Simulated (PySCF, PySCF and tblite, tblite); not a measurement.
# C6H5NS: a path driven as rotation about a bond, and NMR exchange

How fast is rotation about a bond in C6H5NS (`C#Cc1ccc(N)s1`), and when do the exchanging lines merge?

Programs: PySCF 2.14.0 with density-fitted response routines of our own, and tblite 0.8.0. All values are computed, except where a source is named. Atoms count from 0 throughout.

## Step 1: The molecule as given

13 atoms, charge 0, multiplicity 1; geometry from: force field or distance geometry start.

Bonds of the start (Å): C0–C1 1.22, C0–H8 1.06, C1–C2 1.41, C2–C3 1.39, C2–S7 1.71, C3–C4 1.43, C3–H9 1.08, C4–C5 1.37, C4–H10 1.09, C5–N6 1.34, C5–S7 1.72, N6–H11 1.02, N6–H12 1.03.

## Step 2: GFN2-xTB relaxation, start minimum

The job: settings as JSON, then the geometry in Å.

```
{"job": {"xc": "GFN2-xTB", "basis": "xTB", "kind": "relax"}, "charge": 0, "multiplicity": 1}
C      3.464700     0.219600     1.216900
C      2.325100     0.162400     0.796600
C      1.002000     0.077500     0.320400
C      0.627800    -0.438000    -0.911100
C     -0.783100    -0.385200    -1.104800
C     -1.449600     0.184900    -0.050700
N     -2.772200     0.390400     0.064200
S     -0.355200     0.647600     1.196700
H      4.458500     0.278900     1.586900
H      1.330200    -0.855700    -1.610600
H     -1.282700    -0.739200    -2.007500
H     -3.420200    -0.139200    -0.515400
H     -3.149600     0.596500     1.000700
```

Run with:

```
$ OMP_NUM_THREADS=1 python ens_run.py task.json out
```

The driver reads the study from task.json and runs its stages one after another.

Output:

```text
step      E/eV     max force
  0    -584.11900    2.219
  1    -584.18328    2.160
  2    -584.18881    2.377
  3    -584.21867    0.459
  4    -584.22260    0.180
  5    -584.22455    0.183
  6    -584.22862    0.147
  7    -584.22954    0.085
  8    -584.23046    0.080
  9    -584.23094    0.068
 10    -584.23126    0.043
 11    -584.23144    0.051
 12    -584.23160    0.043
 13    -584.23171    0.026
 14    -584.23179    0.024
 15    -584.23186    0.023
 16    -584.23193    0.022
 17    -584.23199    0.023
 18    -584.23205    0.023
 19    -584.23213    0.028
 20    -584.23223    0.039
 21    -584.23232    0.033
 22    -584.23239    0.021
 23    -584.23243    0.023
 24    -584.23249    0.023
 25    -584.23256    0.027
 26    -584.23263    0.022
 27    -584.23267    0.014
 28    -584.23270    0.014
 29    -584.23273    0.014
 30    -584.23276    0.017
 31    -584.23279    0.014
 32    -584.23281    0.012
 33    -584.23283    0.012
 34    -584.23284    0.011
 35    -584.23285    0.012
 36    -584.23286    0.008
 37    -584.23287    0.007
 38    -584.23288    0.006
 39    -584.23288    0.005
 40    -584.23288    0.005
 41    -584.23288    0.004
 42    -584.23289    0.003
 43    -584.23289    0.003
```

The energy fell by 0.114 eV, and the atoms moved 0.04 Å (root mean square).

## Step 3: Relaxed scan, rotation

The job: settings as JSON, then the geometry in Å.

```
{"job": {"xc": "GFN2-xTB", "basis": "xTB", "coordinate": [["t", [4, 5, 6, 11], 0.25], ["t", [4, 5, 6, 12], 0.25], ["t", [7, 5, 6, 11], 0.25], ["t", [7, 5, 6, 12], 0.25]], "kind": "drive"}, "charge": 0, "multiplicity": 1}
C      3.437224     0.239846     1.234612
C      2.326301     0.150295     0.782283
C      1.027738     0.054790     0.279824
C      0.614197    -0.452286    -0.918756
C     -0.779705    -0.393305    -1.106135
C     -1.436245     0.164485    -0.045172
N     -2.779854     0.444140     0.066787
S     -0.338713     0.628496     1.219954
H      4.413136     0.309306     1.611111
H      1.298449    -0.857901    -1.642844
H     -1.280888    -0.745593    -1.989811
H     -3.382754    -0.117338    -0.514849
H     -3.123275     0.575550     1.005269
```

Output:

```text
point  coordinate     E/eV
  0     15.700     -584.21959
  1     30.500     -584.18570
  2     45.500     -584.14000
  3     60.600     -584.09807
  4     75.700     -584.06554
  5     90.900     -584.05419
  6    106.100     -584.06896
  7    121.200     -584.10221
  8    136.300     -584.14735
  9    151.200     -584.19027
 10    166.100     -584.22209
 11    180.900     -584.23114
```

The highest point is number 5, 3.8 kcal/mol above the first.

## Step 4: Nudged elastic band, leg 1

The job, as its differences from that of step 3:

```diff
@@ -1,2 +1,2 @@
-{"job": {"xc": "GFN2-xTB", "basis": "xTB", "coordinate": [["t", [4, 5, 6, 11], 0.25], ["t", [4, 5, 6, 12], 0.25], ["t", [7, 5, 6, 11], 0.25], ["t", [7, 5, 6, 12], 0.25]], "kind": "drive"}, "charge": 0, "multiplicity": 1}
+{"job": {"xc": "GFN2-xTB", "basis": "xTB", "kind": "neb"}, "charge": 0, "multiplicity": 1}
 C      3.437224     0.239846     1.234612
```

Output:

```text
image   E - E0 / eV
  0       0.0000
  1       0.0554
  2       0.1367
  3       0.1778
  4       0.1193
  5       0.0313
  6       0.0000
```

The highest point is number 3, 4.1 kcal/mol above the first.

## Step 5: Saddle search, leg 1

The job: settings as JSON, then the geometry in Å.

```
{"job": {"xc": "GFN2-xTB", "basis": "xTB", "kind": "saddle"}, "charge": 0, "multiplicity": 1}
C      3.395910     0.176649     1.286376
C      2.293197     0.067336     0.821042
C      1.003529    -0.018863     0.287868
C      0.642892    -0.339162    -0.990469
C     -0.748869    -0.303880    -1.200873
C     -1.461446     0.045934    -0.097361
N     -2.847410     0.174485    -0.020729
S     -0.387763     0.340181     1.272438
H      4.362600     0.264597     1.682880
H      1.358139    -0.603178    -1.748470
H     -1.220017    -0.526116    -2.140063
H     -3.250884    -0.410413     0.703432
H     -3.139877     1.132429     0.143928
```

Output:

```text
step      E/eV     max force
  0    -584.05513   0.0488
  1    -584.05534   0.0779
  2    -584.05551   0.0240
  3    -584.05550   0.0073
  4    -584.05550   0.0045
lowest wavenumbers (cm-1): -238.7 100.6 123.0 234.0 322.7 378.7
```

Point group Cs; 1 imaginary mode, 239i cm⁻¹, carried by H11, H12. Steps downhill from it reached both ends.

## Step 6: Saddle search, other pyramid

The job: settings as JSON, then the geometry in Å.

```
{"job": {"xc": "GFN2-xTB", "basis": "xTB", "kind": "saddle"}, "charge": 0, "multiplicity": 1}
C      3.391738     0.166218     1.297453
C      2.295161     0.092169     0.810038
C      1.006751     0.015685     0.272624
C      0.642447    -0.338866    -0.995665
C     -0.750469    -0.309907    -1.202701
C     -1.459722     0.063767    -0.104693
N     -2.846530     0.179517    -0.019576
S     -0.381699     0.398295     1.252409
H      4.356761     0.224551     1.703221
H      1.357574    -0.610807    -1.751341
H     -1.224575    -0.557000    -2.134740
H     -3.216679     0.871568    -0.663106
H     -3.319199    -0.701578    -0.193823
```

Output:

```text
step      E/eV     max force
  0    -583.92501   0.5968
  1    -583.96620   0.0735
  2    -583.96637   0.0051
  3    -583.96637   0.0014
lowest wavenumbers (cm-1): -315.5 101.6 123.8 235.0 318.9 374.2
```

Point group Cs; 1 imaginary mode, 316i cm⁻¹, carried by H11, H12. Steps downhill from it reached both ends.

## Step 7: Shieldings, start: PBE0/pcSseg-1 in dimethylsulfoxide

The job: settings as JSON, then the geometry in Å.

```
{"job": {"kind": "nmr", "xc": "PBE0", "basis": "pcSseg-1", "solvent": "dimethylsulfoxide", "pop": false}, "charge": 0, "multiplicity": 1}
C      3.437224     0.239846     1.234612
C      2.326301     0.150295     0.782283
C      1.027738     0.054790     0.279824
C      0.614197    -0.452286    -0.918756
C     -0.779705    -0.393305    -1.106135
C     -1.436245     0.164485    -0.045172
N     -2.779854     0.444140     0.066787
S     -0.338713     0.628496     1.219954
H      4.413136     0.309306     1.611111
H      1.298449    -0.857901    -1.642844
H     -1.280888    -0.745593    -1.989811
H     -3.382754    -0.117338    -0.514849
H     -3.123275     0.575550     1.005269
```

Output:

```text
coarse grid: 12304 points
cycle   1  E = -683.8932666814  dE =  1.568e+00  |g| = 4.421e-01  |ddm| = 3.975e+00
cycle   2  E = -683.8864582171  dE =  6.808e-03  |g| = 4.773e-01  |ddm| = 9.463e-01
cycle   3  E = -683.9413788361  dE = -5.492e-02  |g| = 8.526e-02  |ddm| = 4.896e-01
cycle   4  E = -683.9430692811  dE = -1.690e-03  |g| = 2.939e-02  |ddm| = 1.018e-01
cycle   5  E = -683.9432508293  dE = -1.815e-04  |g| = 1.183e-02  |ddm| = 3.119e-02
cycle   6  E = -683.9432807119  dE = -2.988e-05  |g| = 3.305e-03  |ddm| = 1.213e-02
cycle   7  E = -683.9432829747  dE = -2.263e-06  |g| = 1.508e-03  |ddm| = 3.953e-03
final grid: 116848 points
cycle   8  E = -683.9916534879  dE = -2.284e-05  |g| = 9.479e-03  |ddm| = 6.630e-02
cycle   9  E = -683.9916348761  dE =  1.861e-05  |g| = 1.292e-02  |ddm| = 2.159e-02
cycle  10  E = -683.9916744949  dE = -3.962e-05  |g| = 1.800e-03  |ddm| = 1.305e-02
cycle  11  E = -683.9916753445  dE = -8.497e-07  |g| = 3.440e-04  |ddm| = 1.968e-03
cycle  12  E = -683.9916753688  dE = -2.423e-08  |g| = 1.480e-04  |ddm| = 4.190e-04
cycle  13  E = -683.9916753740  dE = -5.251e-09  |g| = 4.474e-05  |ddm| = 1.588e-04
cycle  14  E = -683.9916753745  dE = -4.709e-10  |g| = 1.076e-05  |ddm| = 4.555e-05
converged SCF energy = -683.9916753745

GIAO shielding tensors (ppm)
atom      isotropic    diamagn.    paramagn.     s11        s22        s33       span
  0 C       97.662     258.214    -160.552     27.298     65.777    199.910    172.612
  1 C      103.577     241.539    -137.961      3.310      9.034    298.388    295.078
  2 C       77.595     266.107    -188.511      5.520     99.563    127.704    122.184
  3 C       43.008     247.904    -204.896    -43.225     30.029    142.219    185.444
  4 C       79.779     251.771    -171.992     27.372     68.561    143.405    116.033
  5 C       19.933     257.707    -237.774    -47.648      0.705    106.743    154.391
  6 N      189.085     316.145    -127.061    131.013    193.420    242.822    111.810
  7 S      293.977    1056.127    -762.150    156.661    342.144    383.124    226.463
  8 H       28.258      33.320      -5.062     24.159     24.460     36.154     11.995
  9 H       24.355      30.643      -6.288     21.954     23.431     27.680      5.726
 10 H       25.466      30.924      -5.458     21.999     26.085     28.313      6.314
 11 H       27.111      29.155      -2.044     20.376     24.993     35.963     15.587
 12 H       27.159      29.402      -2.243     19.911     26.059     35.506     15.595
```

Run time: 16 s. Hardware: 1 thread of AMD EPYC 7B13, shared host; peak memory 0.9 GiB.

In short: HOMO -5.72 eV, LUMO -0.85 eV; dipole 4.06 D.

## Step 8: Shieldings, saddle of leg 1: PBE0/pcSseg-1 in dimethylsulfoxide

The job: settings as JSON, then the geometry in Å.

```
{"job": {"kind": "nmr", "xc": "PBE0", "basis": "pcSseg-1", "solvent": "dimethylsulfoxide", "pop": false}, "charge": 0, "multiplicity": 1}
C      3.391738     0.166218     1.297453
C      2.295161     0.092169     0.810038
C      1.006751     0.015685     0.272624
C      0.642447    -0.338866    -0.995665
C     -0.750469    -0.309907    -1.202701
C     -1.459722     0.063767    -0.104693
N     -2.846530     0.179517    -0.019576
S     -0.381699     0.398295     1.252409
H      4.356761     0.224551     1.703221
H      1.357574    -0.610807    -1.751341
H     -1.224575    -0.557000    -2.134740
H     -3.244958    -0.448385     0.671127
H     -3.142479     1.124765     0.201846
```

Output:

```text
coarse grid: 12304 points
cycle   1  E = -683.8877485999  dE =  1.535e+00  |g| = 4.467e-01  |ddm| = 3.960e+00
cycle   2  E = -683.8770616029  dE =  1.069e-02  |g| = 4.982e-01  |ddm| = 9.475e-01
cycle   3  E = -683.9349861718  dE = -5.792e-02  |g| = 9.181e-02  |ddm| = 5.144e-01
cycle   4  E = -683.9369594058  dE = -1.973e-03  |g| = 3.258e-02  |ddm| = 1.111e-01
cycle   5  E = -683.9371718787  dE = -2.125e-04  |g| = 1.421e-02  |ddm| = 3.280e-02
cycle   6  E = -683.9372152561  dE = -4.338e-05  |g| = 4.127e-03  |ddm| = 1.460e-02
cycle   7  E = -683.9372190425  dE = -3.786e-06  |g| = 1.577e-03  |ddm| = 4.850e-03
final grid: 116848 points
cycle   8  E = -683.9855221933  dE = -2.268e-05  |g| = 9.663e-03  |ddm| = 6.953e-02
cycle   9  E = -683.9855016400  dE =  2.055e-05  |g| = 1.329e-02  |ddm| = 2.338e-02
cycle  10  E = -683.9855443942  dE = -4.275e-05  |g| = 1.568e-03  |ddm| = 1.410e-02
cycle  11  E = -683.9855450300  dE = -6.358e-07  |g| = 3.495e-04  |ddm| = 1.806e-03
cycle  12  E = -683.9855450552  dE = -2.518e-08  |g| = 1.464e-04  |ddm| = 4.183e-04
cycle  13  E = -683.9855450602  dE = -5.040e-09  |g| = 5.038e-05  |ddm| = 1.612e-04
cycle  14  E = -683.9855450608  dE = -6.060e-10  |g| = 1.009e-05  |ddm| = 5.136e-05
converged SCF energy = -683.9855450608

GIAO shielding tensors (ppm)
atom      isotropic    diamagn.    paramagn.     s11        s22        s33       span
  0 C       95.604     257.990    -162.385     28.801     56.535    201.477    172.676
  1 C      104.681     242.049    -137.368      5.681      7.764    300.600    294.919
  2 C       60.036     266.138    -206.102    -18.211     67.280    131.038    149.249
  3 C       46.939     248.651    -201.712    -40.125     34.095    146.846    186.971
  4 C       54.927     250.197    -195.271    -20.248     47.727    137.301    157.549
  5 C       20.022     258.291    -238.269    -53.920     26.835     87.152    141.072
  6 N      221.405     314.567     -93.162    172.780    243.768    247.667     74.886
  7 S      232.080    1056.720    -824.640     55.317    249.794    391.130    335.813
  8 H       28.223      33.239      -5.015     23.982     24.439     36.249     12.267
  9 H       24.255      30.580      -6.325     21.574     23.373     27.818      6.243
 10 H       24.620      30.100      -5.481     22.033     24.121     27.705      5.671
 11 H       28.647      28.889      -0.242     21.854     25.672     38.415     16.561
 12 H       28.647      28.889      -0.242     21.854     25.672     38.415     16.561
```

Wall time 21 s (1 thread of AMD EPYC 7B13, shared host); peak memory 0.88 GiB.

In short: HOMO -6.56 eV, LUMO -1.26 eV; dipole 1.57 D.

Orbitals, density, ELF and potential are computed afterwards from the orbital file.

Frontier orbitals at PBE0/pcSseg-1, with the share of their density that lies nearest to each atom:

| orbital | energy (eV) | lies on |
| --- | --- | --- |
| HOMO | -6.56 | C0, C2, C5 about 21 % each; C3 11 %; C4 9 % |
| LUMO | -1.26 | C2, C5 about 17 % each; S7 14 %; C0, C3 about 14 % each |

ELF in a plane through or near 11 of the atoms.

Values, 10 rows by 14 columns:
```
0.00 0.00 0.00 0.00 0.00 0.00 0.00 0.00 0.00 0.00 0.00 0.00 0.00 0.00
0.00 0.00 0.00 0.00 0.00 0.00 0.03 0.00 0.00 0.00 0.00 0.00 0.00 0.00
0.00 0.00 0.00 0.00 0.00 0.86 0.98 0.02 0.94 0.77 0.00 0.00 0.00 0.00
0.00 0.00 0.00 0.02 0.03 0.59 0.98 0.60 0.99 0.87 0.00 0.00 0.00 0.00
0.00 0.00 0.04 0.45 0.68 0.19 0.85 0.76 0.72 0.06 0.88 0.04 0.00 0.00
0.00 0.00 0.97 0.59 0.79 0.91 0.15 0.30 0.65 0.72 0.88 0.19 0.00 0.00
0.00 0.01 0.99 0.87 0.86 0.41 0.69 0.80 0.46 0.69 0.48 0.01 0.00 0.00
0.00 0.00 0.06 0.17 0.42 0.01 0.70 0.90 0.18 0.07 0.03 0.00 0.00 0.00
0.00 0.00 0.00 0.00 0.00 0.00 0.19 0.45 0.04 0.00 0.00 0.00 0.00 0.00
0.00 0.00 0.00 0.00 0.00 0.00 0.00 0.00 0.00 0.00 0.00 0.00 0.00 0.00
```
The map spans 14.4 Å across and 9.3 Å up, centred on the molecule. Atoms in the plane (x, y in Å): C0 (-3.6, -0.6), C1 (-2.4, -0.4), C2 (-1.0, -0.1), C3 (-0.4, 1.2), C4 (1.0, 1.1), C5 (1.5, -0.2), N6 (2.8, -0.6), S7 (0.1, -1.4), H8 (-4.6, -0.9), H9 (-1.0, 2.1), H10 (1.6, 1.9).

On the surface of density 0.002 e/bohr³ the electrostatic potential runs from -1.26 V near N6 to 1.99 V near H12.

## Step 9: Single-point energy: PBE0/pcSseg-1 in dimethylsulfoxide

The job: settings as JSON, then the geometry in Å.

```
{"job": {"kind": "sp", "xc": "PBE0", "basis": "pcSseg-1", "solvent": "dimethylsulfoxide", "pop": false}, "charge": 0, "multiplicity": 1}
C      3.371129     0.170145     1.306175
C      2.274923     0.095943     0.818169
C      0.994376     0.013453     0.262140
C      0.661395    -0.345909    -1.015265
C     -0.726029    -0.324510    -1.246342
C     -1.450368     0.048888    -0.152651
N     -2.836817     0.191129     0.021609
S     -0.419345     0.388215     1.209946
H      4.332620     0.230979     1.719969
H      1.391951    -0.614797    -1.757243
H     -1.176028    -0.577142    -2.191487
H     -3.231721     0.898206    -0.587982
H     -3.334527    -0.680990    -0.116942
```

Output:

```text
coarse grid: 12304 points
cycle   1  E = -683.8871433760  dE =  1.540e+00  |g| = 4.441e-01  |ddm| = 3.963e+00
cycle   2  E = -683.8785935929  dE =  8.550e-03  |g| = 4.876e-01  |ddm| = 9.840e-01
cycle   3  E = -683.9340674553  dE = -5.547e-02  |g| = 8.982e-02  |ddm| = 5.053e-01
cycle   4  E = -683.9359222275  dE = -1.855e-03  |g| = 3.400e-02  |ddm| = 1.099e-01
cycle   5  E = -683.9361625216  dE = -2.403e-04  |g| = 1.333e-02  |ddm| = 3.507e-02
cycle   6  E = -683.9361999324  dE = -3.741e-05  |g| = 4.185e-03  |ddm| = 1.424e-02
cycle   7  E = -683.9362038378  dE = -3.905e-06  |g| = 1.578e-03  |ddm| = 4.763e-03
final grid: 116848 points
cycle   8  E = -683.9843692743  dE = -2.405e-05  |g| = 9.333e-03  |ddm| = 7.001e-02
cycle   9  E = -683.9843513493  dE =  1.792e-05  |g| = 1.262e-02  |ddm| = 2.273e-02
cycle  10  E = -683.9843899619  dE = -3.861e-05  |g| = 1.570e-03  |ddm| = 1.354e-02
cycle  11  E = -683.9843905966  dE = -6.347e-07  |g| = 3.269e-04  |ddm| = 1.740e-03
cycle  12  E = -683.9843906180  dE = -2.138e-08  |g| = 1.484e-04  |ddm| = 4.108e-04
cycle  13  E = -683.9843906233  dE = -5.306e-09  |g| = 4.699e-05  |ddm| = 1.638e-04
cycle  14  E = -683.9843906238  dE = -5.225e-10  |g| = 9.886e-06  |ddm| = 4.625e-05
converged SCF energy = -683.9843906238
```

Run time: 7.8 s. Hardware: 1 thread of AMD EPYC 7B13, shared host; peak memory 0.65 GiB.

In short: HOMO -6.54 eV, LUMO -1.22 eV; dipole 3.31 D.

## Step 10: Kinetics and line shapes

The job: settings as JSON, then the geometry in Å.

```
{"job": {"smiles": "C#Cc1ccc(N)s1", "charge": 0, "mult": 1, "motion": "rotation", "what": "aryl amine", "atoms": [5, 6], "drives": [{"terms": [["t", [4, 5, 6, 11], 0.25], ["t", [4, 5, 6, 12], 0.25], ["t", [7, 5, 6, 11], 0.25], ["t", [7, 5, 6, 12], 0.25]], "by": 180, "n": 12}], "flip": [5, 6], "study": "path", "level": {"kind": "nmr", "xc": "PBE0", "basis": "pcSseg-1", "solvent": "dimethylsulfoxide"}, "fields": [200, 250, 600], "first": 3, "seed": 491, "kind": "path"}, "charge": 0, "multiplicity": 1}
C      3.437224     0.239846     1.234612
C      2.326301     0.150295     0.782283
C      1.027738     0.054790     0.279824
C      0.614197    -0.452286    -0.918756
C     -0.779705    -0.393305    -1.106135
C     -1.436245     0.164485    -0.045172
N     -2.779854     0.444140     0.066787
S     -0.338713     0.628496     1.219954
H      4.413136     0.309306     1.611111
H      1.298449    -0.857901    -1.642844
H     -1.280888    -0.745593    -1.989811
H     -3.382754    -0.117338    -0.514849
H     -3.123275     0.575550     1.005269
```

Output:

```text
stationary points (kcal/mol above the start)
  n  kind          group   xTB      DFT    lowest mode
  0  minimum      C1       0.00     0.00     100.9
  1  saddle       Cs       4.09     3.84    -238.7
  2  saddle       Cs       6.15     4.58    -315.5
  3  minimum      C1       0.00     0.00     100.9

GFN2-xTB energies: T/K, barrier G, reaction G (kcal/mol), k forward, k back (1/s)
 150.00     3.87    -0.00   7.25e+06   7.25e+06
 200.00     3.91    -0.00   2.23e+08   2.23e+08
 250.00     3.98    -0.00   1.77e+09   1.77e+09
 298.15     4.06    -0.00   6.77e+09   6.77e+09
 350.00     4.17    -0.00   1.92e+10   1.91e+10
 400.00     4.29    -0.00   4.07e+10   4.06e+10
 500.00     4.58    -0.00   1.18e+11   1.18e+11

PBE0/pcSseg-1 + D3(BJ), IEF-PCM dimethylsulfoxide energies: T/K, barrier G, reaction G (kcal/mol), k forward, k back (1/s)
 150.00     3.62    -0.00   1.85e+07   1.85e+07
 200.00     3.66    -0.00   4.93e+08   4.93e+08
 250.00     3.73    -0.00   3.62e+09   3.61e+09
 298.15     3.81    -0.00   1.32e+10   1.32e+10
 350.00     3.92    -0.00   3.59e+10   3.59e+10
 400.00     4.04    -0.00   7.39e+10   7.38e+10
 500.00     4.33    -0.00   2.03e+11   2.02e+11
```

Barriers by level (kcal/mol; entropies in cal/(mol K)). Zero-point and thermal terms come from xTB in every row. ΔG‡ leaves symmetry out; the rate counts one path and all 2 saddles; effective ΔG‡, where given, is the barrier that would give that rate by Eyring's equation alone:

| level | ΔE‡ | with zero-point | ΔH‡ | ΔS‡ | ΔG‡ (298 K) | ΔE of reaction | k at 298 K (1/s) | effective ΔG‡ |
| --- | --- | --- | --- | --- | --- | --- | --- | --- |
| GFN2-xTB | 4.09 | 3.84 | 3.48 | -1.9 | 4.06 | 0.00 | 6.8e+09 | 4.04 |
| PBE0/pcSseg-1 + D3(BJ), IEF-PCM dimethylsulfoxide | 3.84 | 3.59 | 3.23 | -1.9 | 3.81 | 0.00 | 1.3e+10 | 3.65 |

Sites that the driver pairs across this motion, and where their lines would merge (no couplings; faster rotations or exchange between molecules can average them sooner):

| nucleus | sites: shielding (ppm) | proton frequency (MHz) | spread (Hz) | coalescence (K) | lines at 298 K |
| --- | --- | --- | --- | --- | --- |
| 1H | H11: 27.11; H12: 27.16 | 200 | 10 | 72 | 1 |
| 1H | H11: 27.11; H12: 27.16 | 250 | 12 | 73 | 1 |
| 1H | H11: 27.11; H12: 27.16 | 600 | 29 | 76 | 1 |

[end of part 1 of 2]
